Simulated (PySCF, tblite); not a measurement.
**C₄H₉BrOSi: geometry, infrared bands and NMR shifts**

Wanted: the infrared bands and NMR shifts of C₄H₉BrOSi (`CC(=O)[SiH2][C@@H](C)Br`), by calculation.

The runs use tblite 0.8.0 and PySCF 2.14.0, with density-fitted response routines of our own; the level of theory stands in each step. All values are computed, except where a source is named. Atoms count from 0, in the outputs and in this text.

## 1. The molecule as given

16 atoms, charge 0, multiplicity 1; geometry from: force field or distance geometry start.

Bonds of the start (Å): C0–C1 1.51, C1–O2 1.22, C1–Si3 1.84, Si3–C4 1.84, C4–C5 1.51, C4–Br6 1.95, C0–H7 1.11, C0–H8 1.11, C0–H9 1.09, Si3–H10 1.47, Si3–H11 1.48, C4–H12 1.10, C5–H13 1.10, C5–H14 1.09, C5–H15 1.12.

## 2. Optimising the geometry with GFN2-xTB

The job: settings as JSON, then the geometry in Å.

```
{"job": {"kind": "relax", "xc": "GFN2-xTB", "basis": "xTB"}, "charge": 0, "multiplicity": 1}
C      2.892400     0.029800     0.212000
C      1.484500    -0.178100    -0.298000
O      1.268200    -0.843500    -1.296400
Si     0.081300     0.564400     0.626700
C     -1.558400     0.354000    -0.177000
C     -2.303800    -0.893700     0.234900
Br    -2.659800     1.856400     0.409000
H      2.998900    -0.521900     1.173500
H      2.969800     1.111500     0.442000
H      3.637700    -0.253500    -0.534300
H      0.339100     2.008100     0.761500
H      0.050600    -0.057600     1.974400
H     -1.559400     0.394600    -1.271600
H     -2.316200    -1.036000     1.328700
H     -1.954100    -1.783600    -0.287600
H     -3.378500    -0.741800    -0.041700
```

Run with:

```bash
> OMP_NUM_THREADS=1 python probes_run.py task.json out
```

The driver reads the jobs from task.json and runs them one after another.

What it wrote:

```text
step      E/eV     max force
  0    -625.57063    2.267
  1    -625.71716    1.405
  2    -625.75129    1.268
  3    -625.77685    0.519
  4    -625.79760    0.451
  5    -625.81050    0.353
  6    -625.81604    0.195
  7    -625.82030    0.157
  8    -625.82534    0.282
  9    -625.82919    0.242
 10    -625.83175    0.130
 11    -625.83347    0.122
 12    -625.83486    0.134
 13    -625.83604    0.113
 14    -625.83712    0.102
 15    -625.83843    0.109
 16    -625.84014    0.164
 17    -625.84199    0.171
 18    -625.84359    0.111
 19    -625.84500    0.103
 20    -625.84667    0.164
 21    -625.84913    0.221
 22    -625.85249    0.219
 23    -625.85617    0.184
 24    -625.86001    0.220
 25    -625.86417    0.224
 26    -625.86743    0.194
 27    -625.86977    0.127
 28    -625.87190    0.109
 29    -625.87399    0.135
 30    -625.87536    0.107
 31    -625.87587    0.104
 32    -625.87658    0.055
 33    -625.87712    0.052
 34    -625.87798    0.082
 35    -625.87883    0.100
 36    -625.87965    0.074
 37    -625.88022    0.062
 38    -625.88065    0.062
 39    -625.88105    0.063
 40    -625.88149    0.065
 41    -625.88192    0.052
 42    -625.88236    0.060
 43    -625.88291    0.091
 44    -625.88367    0.125
 45    -625.88457    0.125
 46    -625.88551    0.086
 47    -625.88641    0.077
 48    -625.88733    0.088
 49    -625.88827    0.086
 50    -625.88912    0.076
 51    -625.88988    0.059
 52    -625.89060    0.086
 53    -625.89137    0.089
 54    -625.89220    0.064
 55    -625.89296    0.065
 56    -625.89351    0.052
 57    -625.89394    0.059
 58    -625.89435    0.056
 59    -625.89481    0.056
 60    -625.89524    0.059
 61    -625.89560    0.053
 62    -625.89593    0.051
 63    -625.89638    0.059
 64    -625.89693    0.052
 65    -625.89757    0.063
 66    -625.89816    0.082
 67    -625.89868    0.075
 68    -625.89923    0.070
 69    -625.89973    0.059
 70    -625.90031    0.070
 71    -625.90101    0.080
 72    -625.90161    0.057
 73    -625.90202    0.042
 74    -625.90232    0.043
 75    -625.90264    0.051
 76    -625.90325    0.061
 77    -625.90431    0.070
 78    -625.90565    0.071
 79    -625.90644    0.055
 80    -625.90681    0.066
 81    -625.90714    0.051
 82    -625.90747    0.044
 83    -625.90787    0.038
 84    -625.90843    0.046
 85    -625.90873    0.038
 86    -625.90888    0.032
 87    -625.90907    0.034
 88    -625.90927    0.042
 89    -625.90943    0.034
 90    -625.90951    0.022
 91    -625.90958    0.021
 92    -625.90964    0.026
 93    -625.90974    0.034
 94    -625.90986    0.033
 95    -625.90998    0.027
 96    -625.91007    0.019
 97    -625.91015    0.024
 98    -625.91022    0.024
 99    -625.91027    0.016
100    -625.91031    0.013
101    -625.91034    0.013
102    -625.91036    0.013
103    -625.91038    0.012
104    -625.91041    0.012
105    -625.91043    0.010
```

Relaxation path: (not every step is listed)

```tsv
step	energy from step 0 (eV)	largest force (eV/Å)
0	0.0000	2.2669
1	-0.1465	1.4046
2	-0.1807	1.2678
3	-0.2062	0.5188
4	-0.2270	0.4508
5	-0.2399	0.3529
6	-0.2454	0.1951
7	-0.2497	0.1573
8	-0.2547	0.2823
17	-0.2714	0.1713
26	-0.2968	0.1938
35	-0.3082	0.0999
44	-0.3130	0.1248
53	-0.3207	0.0894
62	-0.3253	0.0511
71	-0.3304	0.0803
80	-0.3362	0.0662
89	-0.3388	0.0342
98	-0.3396	0.0243
100	-0.3397	0.0127
101	-0.3397	0.0133
102	-0.3397	0.0132
103	-0.3397	0.0120
104	-0.3398	0.0117
105	-0.3398	0.0097
```

Close pairs (by a distance rule), those that changed most:

```tsv
bond	before (Å)	after (Å)	change (Å)
C1–Si3	1.837	1.928	+0.091
Si3–C4	1.838	1.907	+0.069
C5–H15	1.120	1.090	-0.030
C4–Br6	1.953	1.983	+0.030
C0–H7	1.114	1.088	-0.026
C0–H8	1.109	1.087	-0.021
Si3–H11	1.485	1.465	-0.020
C5–H13	1.103	1.089	-0.014
```

The end geometry stands in the next job.

## 3. Harmonic vibrations with GFN2-xTB

The job: settings as JSON, then the geometry in Å.

```
{"job": {"kind": "ir", "xc": "GFN2-xTB", "basis": "xTB"}, "charge": 0, "multiplicity": 1}
C      2.783694    -0.115028     0.206312
C      1.350086    -0.277473    -0.208855
O      1.005745    -1.055138    -1.069195
Si     0.064945     0.824078     0.715204
C     -1.646127     0.490658    -0.057114
C     -2.117849    -0.945017     0.035671
Br    -2.905509     1.675742     0.913976
H      2.875468    -0.389638     1.255079
H      3.066315     0.930987     0.113493
H      3.442804    -0.736292    -0.395835
H      0.415721     2.235106     0.542778
H      0.044031     0.452849     2.131981
H     -1.704340     0.839233    -1.088956
H     -2.134105    -1.285498     1.069886
H     -1.430233    -1.573615    -0.528464
H     -3.118245    -1.062011    -0.379887
```

What it wrote:

```text
mode    cm-1     km/mol
  1      24.8      3.13
  2      46.0      6.15
  3      83.8      6.73
  4     109.0      0.58
  5     135.6      0.57
  6     222.2      1.27
  7     252.0      1.42
  8     273.3      2.57
  9     284.9      6.51
 10     347.7      6.75
 11     429.3     25.33
 12     500.4     34.43
 13     539.9     37.40
 14     595.5      0.40
 15     618.3     37.08
 16     696.4     74.46
 17     735.0    263.10
 18     752.3    173.56
 19     950.4      0.85
 20     970.1      2.95
 21     993.9      5.57
 22    1041.1     19.46
 23    1096.8      3.02
 24    1135.7     73.89
 25    1163.0     19.67
 26    1256.9     10.89
 27    1361.0     32.81
 28    1412.8     17.22
 29    1448.6     10.64
 30    1451.5     17.57
 31    1484.1      9.13
 32    1496.3      3.73
 33    1732.0    195.34
 34    2267.6    293.28
 35    2276.2    121.26
 36    2960.7      9.48
 37    3014.9     18.92
 38    3023.2      7.56
 39    3023.7     15.59
 40    3026.6      7.62
 41    3031.2      2.64
 42    3040.3     20.13
```

The strongest bands and the atoms that carry them (share of the mass-weighted mode):

```tsv
cm⁻¹	km/mol	atoms
540	37.4	C4 46 %, C1 10 %
696	74.5	H11 32 %, C4 30 %, H10 17 %
735	263.1	Si3 30 %, H10 21 %, H11 16 %, C4 16 %
752	173.6	H10 44 %, H11 43 %
1136	73.9	C1 52 %, H9 23 %, C0 19 %
1732	195.3	C1 60 %, O2 39 %
2268	293.3	H11 79 %, H10 17 %
2276	121.3	H10 80 %, H11 18 %
```

## 4. Shielding tensors: PBE0/pcSseg-1

The job, as its differences from that of step 3:

```diff
@@ -1,2 +1,2 @@
-{"job": {"kind": "ir", "xc": "GFN2-xTB", "basis": "xTB"}, "charge": 0, "multiplicity": 1}
+{"job": {"kind": "nmr", "xc": "PBE0", "basis": "pcSseg-1"}, "charge": 0, "multiplicity": 1}
 C      2.783694    -0.115028     0.206312
```

With the program's defaults for keys left out, this is: GIAO PBE0/pcSseg-1 NMR shielding, non-relativistic, gas phase.

What it wrote:

```text
coarse grid: 61896 points
cycle   1  E = -3095.5730712011  dE = -5.832e-01  |g| = 1.020e+00  |ddm| = 3.585e+00
cycle   2  E = -3095.1423933350  dE =  4.307e-01  |g| = 1.685e+00  |ddm| = 2.155e+00
cycle   3  E = -3095.6770693584  dE = -5.347e-01  |g| = 3.799e-01  |ddm| = 1.900e+00
cycle   4  E = -3095.7026705567  dE = -2.560e-02  |g| = 8.075e-02  |ddm| = 2.820e-01
cycle   5  E = -3095.7038778950  dE = -1.207e-03  |g| = 2.198e-02  |ddm| = 7.877e-02
cycle   6  E = -3095.7040009332  dE = -1.230e-04  |g| = 4.293e-03  |ddm| = 2.415e-02
cycle   7  E = -3095.7040040713  dE = -3.138e-06  |g| = 1.303e-03  |ddm| = 3.913e-03
final grid: 129392 points
cycle   8  E = -3095.7039862263  dE =  5.873e-07  |g| = 2.253e-03  |ddm| = 4.002e-03
cycle   9  E = -3095.7039835804  dE =  2.646e-06  |g| = 4.369e-03  |ddm| = 4.994e-03
cycle  10  E = -3095.7039872006  dE = -3.620e-06  |g| = 4.169e-04  |ddm| = 3.258e-03
cycle  11  E = -3095.7039872364  dE = -3.580e-08  |g| = 4.924e-05  |ddm| = 3.058e-04
cycle  12  E = -3095.7039872370  dE = -6.034e-10  |g| = 9.605e-06  |ddm| = 5.244e-05
converged SCF energy = -3095.7039872370

GIAO shielding tensors (ppm)
atom      isotropic    diamagn.    paramagn.     s11        s22        s33       span
  0 C      146.911     252.547    -105.636    112.117    135.589    193.027     80.909
  1 C      -56.893     254.909    -311.801   -162.145   -108.418     99.885    262.031
  2 O     -507.999     402.896    -910.895  -1372.690   -498.355    347.047   1719.737
  3 Si     404.900     881.771    -476.871    365.701    372.454    476.543    110.842
  4 C      145.168     250.524    -105.356    107.930    141.807    185.767     77.837
  5 C      162.136     247.539     -85.403    143.941    157.478    184.989     41.048
  6 Br    2221.161    3122.309    -901.148   1624.245   2027.550   3011.688   1387.443
  7 H       29.278      29.228       0.051     26.533     29.551     31.751      5.217
  8 H       29.148      29.167      -0.019     26.256     29.782     31.406      5.150
  9 H       29.445      28.131       1.314     26.597     27.198     34.538      7.941
 10 H       27.203      30.029      -2.826     22.787     26.882     31.940      9.153
 11 H       27.409      30.169      -2.760     23.667     27.298     31.263      7.596
 12 H       28.050      31.344      -3.294     22.563     26.911     34.676     12.113
 13 H       30.374      30.141       0.234     26.984     28.595     35.544      8.559
 14 H       29.346      31.091      -1.745     23.114     27.421     37.505     14.391
 15 H       29.725      28.878       0.847     24.875     27.901     36.400     11.525
```

It took 72 s on 1 thread of Arm Neoverse N1, shared host; peak memory 1 GiB.

Shifts follow as δ = σ(reference) − σ, with reference shieldings (ppm) from runs at the same level and on the same kind of geometry: 1H TMS 31.72, 13C TMS 186.9, 29Si TMS 349.2, 17O H2O 336.1, 79Br HBr 2622. The references are single molecules in the gas phase, so shifts against H2O, NH3, PH3, H3PO4 or CFCl3 are not on the usual liquid scales and can be off by tens of ppm. Atoms listed in one row are averaged.

```tsv
atoms	environment	σ (ppm)	δ (ppm)	δ scaled to CDCl3
C1	carbonyl carbon	-56.9	243.8	236.1
C4	sp3 CH bonded to Br and Si	145.2	41.8	24.0
C0	methyl carbon α to a carbonyl	146.9	40.0	37.1
C5	methyl carbon	162.1	24.8	22.3
H10	hydrogen on a silicon bonded to 2 C	27.20	4.51	–
H11	hydrogen on a silicon bonded to 2 C	27.41	4.31	–
H12	hydrogen on an sp3 CH bonded to Br and Si	28.05	3.67	3.56
H7, H8, H9	hydrogen on a methyl carbon α to a carbonyl	29.29	2.43	2.39
H13, H14, H15	hydrogen on a methyl carbon	29.82	1.90	1.90
O2	carbonyl oxygen	-508.0	844.1	–
Si3	silicon bonded to 2 C, 2 H	404.9	-55.7	–
Br6	bromine bonded to C	2221	401	–
```

The scaled column applies a straight-line fit of computed shieldings to shifts measured in CDCl3, with any fitted terms for Cl, Br or S neighbours (root-mean-square error 0.16 ppm for H, 1.9 ppm for C).

Charges from the same density, by scheme (e):

```tsv
atoms	Mulliken	IAO	Hirshfeld	ESP fit
C0	-0.26	-0.48	-0.13	-0.59
C1	-0.06	0.15	0.09	0.63
O2	-0.35	-0.39	-0.21	-0.47
Si3	0.65	0.68	0.31	0.13
C4	-0.53	-0.38	-0.08	-0.35
C5	-0.21	-0.42	-0.13	-0.34
Br6	-0.16	-0.09	-0.05	-0.09
```

Mayer bond orders: C0–C1 0.99, C1–O2 1.94, C1–Si3 0.80, Si3–C4 0.83, C4–C5 1.01, C4–Br6 0.98.

The fields below are evaluated on a grid from the run's orbitals.

Frontier orbitals at PBE0/pcSseg-1, with the share of their density that lies nearest to each atom:

```tsv
orbital	energy (eV)	lies on
HOMO	-6.98	O2 45 %; C1 14 %; Br6 11 %
LUMO	-1.30	C1 44 %; O2 31 %
```

ELF in a plane through or near 8 of the atoms.

Values, 10 rows by 14 columns:
```
0.00 0.00 0.00 0.00 0.00 0.00 0.00 0.00 0.00 0.00 0.00 0.00 0.00 0.00
0.00 0.00 0.00 0.00 0.00 0.01 0.11 0.02 0.01 0.42 0.37 0.07 0.00 0.00
0.00 0.00 0.00 0.00 0.00 0.63 0.99 0.70 0.09 0.87 0.59 0.60 0.15 0.00
0.00 0.00 0.04 0.71 0.05 0.28 0.78 0.29 0.19 0.59 0.72 0.87 0.50 0.00
0.00 0.00 0.22 0.96 0.59 0.23 0.16 0.56 0.94 0.64 0.56 0.68 0.28 0.00
0.00 0.01 0.20 0.60 0.39 0.29 0.90 0.27 0.52 0.93 0.45 0.14 0.00 0.00
0.00 0.01 0.94 1.00 0.23 0.59 0.67 0.07 0.89 0.70 0.98 0.99 0.06 0.00
0.00 0.00 0.05 0.41 0.01 0.58 0.55 0.04 0.96 0.93 0.15 0.27 0.00 0.00
0.00 0.00 0.00 0.00 0.00 0.01 0.01 0.00 0.01 0.01 0.00 0.00 0.00 0.00
0.00 0.00 0.00 0.00 0.00 0.00 0.00 0.00 0.00 0.00 0.00 0.00 0.00 0.00
```
The map spans 12.0 Å across and 9.5 Å up, centred on the molecule. Atoms in the plane (x, y in Å): C0 (-2.8, -0.2), C1 (-1.3, -0.5), Si3 (-0.1, 1.0), C5 (2.1, -0.9), Br6 (2.8, 1.9), H9 (-3.4, -1.0), H14 (1.5, -1.7), H15 (3.2, -1.1).

log10 of the density (e/Å³) in the same plane.

Ten even steps from '0' (-4.0) to '9' (2.4):
```
0000000000000000000000000000
0000000000001100012222100000
0000000001122222233333321000
0000000011233332334444332100
0000000112344443345665543200
0000112223445554456786543210
0001233333455655456796543210
0002344444456875556666543210
0012345654456876666555443200
0012356666666555666554332100
0023456866666555566654331000
0023456666666544566665432000
0013456555666544566666432000
0012344444566544566555431000
0001233334455434455443321000
0000111123344333333322110000
0000000001222111122110000000
0000000000000000000000000000
0000000000000000000000000000
0000000000000000000000000000
```
The map spans 12.0 Å across and 9.5 Å up, centred on the molecule. Atoms in the plane (x, y in Å): C0 (-2.8, -0.2), C1 (-1.3, -0.5), Si3 (-0.1, 1.0), C5 (2.1, -0.9), Br6 (2.8, 1.9), H9 (-3.4, -1.0), H14 (1.5, -1.7), H15 (3.2, -1.1).

On the surface of density 0.002 e/bohr³ the electrostatic potential runs from -1.31 V near O2 to 1.35 V near H7.

## 5. Outcome

| quantity | value |
| --- | --- |
| strongest single infrared mode (GFN2-xTB) | 2268 cm⁻¹, 293 km/mol |
| zero-point energy (GFN2-xTB) | 73.3 kcal/mol |
| 13C shifts against TMS (PBE0/pcSseg-1) | 243.8, 41.8, 40.0, 24.8 ppm |
| 1H shifts against TMS (PBE0/pcSseg-1, means over atoms taken as alike) | 4.51, 4.31, 3.67, 2.43, 1.90 ppm |
| 17O shifts against H2O (PBE0/pcSseg-1) | 844.1 ppm |
| 29Si shifts against TMS (PBE0/pcSseg-1) | -55.7 ppm |
| 79Br shifts against HBr (PBE0/pcSseg-1) | 401 ppm |
| surface potential, least and greatest | -1.31 V and 1.35 V |

In words: Over 105 steps the energy fell by 0.340 eV; of the close pairs, C1–Si3 changed most, 1.837 to 1.928 Å. All 42 modes are real, so the xTB geometry is a minimum. The strongest single mode, at 2268 cm⁻¹, moves mainly H11. Unscaled tight-binding wavenumbers are off by several per cent, some by more. Its intensities can rank the bands wrongly. C4 stands next to heavy halogen, whose spin-orbit shielding this run leaves out, so the computed shift lies too far downfield, most of all for carbon beside Br or I. At PBE0/pcSseg-1: The widest tensor belongs to O2: span 1720 ppm, with a paramagnetic part of -911 ppm. At PBE0/pcSseg-1, counted by nearest atom on the grid, the HOMO lies on O2 45 %; C1 14 %, the LUMO on C1 44 %; O2 31 %. Spin-orbit coupling is left out, which matters for shieldings and couplings at and beside the heavy atoms.
